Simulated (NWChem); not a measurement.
# C4H8O; SMILES O(C)/C=C/C

```xyz
13

C     -0.2438     2.4871    -0.0004
C      0.4612     1.1718    -0.0019
C     -0.1633    -0.0096     0.0048
O      0.4991    -1.1865     0.0060
C     -0.2940    -2.3390    -0.0002
H      0.0195     3.0918    -0.8851
H     -1.3378     2.3629     0.0035
H      0.0250     3.0926     0.8822
H      1.5568     1.1651    -0.0081
H     -1.2611    -0.0778     0.0110
H      0.3836    -3.2031     0.0021
H     -0.9418    -2.4005     0.8938
H     -0.9322    -2.3977    -0.9012
```
Atoms are numbered in this order, from 1.

Results from NWChem. STO-3G and 3-21G are far too small for this property and stand as cheap habits. The geometry was optimised at PBE0/def2-SVP. Not confirmed as a minimum by frequencies. GIAO values for the isolated, static molecule; σ is the absolute isotropic shielding, δ = σ(reference) − σ with the isolated reference molecule computed at the same levels (13C: tetramethylsilane, 1H: tetramethylsilane, 17O: water).

```csv
level,δ C1 (ppm),δ C2 (ppm),δ O4 (ppm),δ C5 (ppm),δ H6 (rotor mean) (ppm),δ H9 (ppm),δ H11 (rotor mean) (ppm),relative time
PBE/pcSseg-1,16.2,102.8,102.7,59.6,1.64,4.86,3.50,20
Hartree-Fock/STO-3G,22.2,99.5,2.0,49.7,1.27,4.74,2.16,1
"LDA (Slater exchange, VWN5)/pcSseg-1",14.9,107.4,106.1,60.7,1.63,4.96,3.57,10
BHandHLYP/pcSseg-1,15.0,108.5,70.5,56.7,1.62,5.02,3.31,20
```

Times are rough ratios from one shared machine.
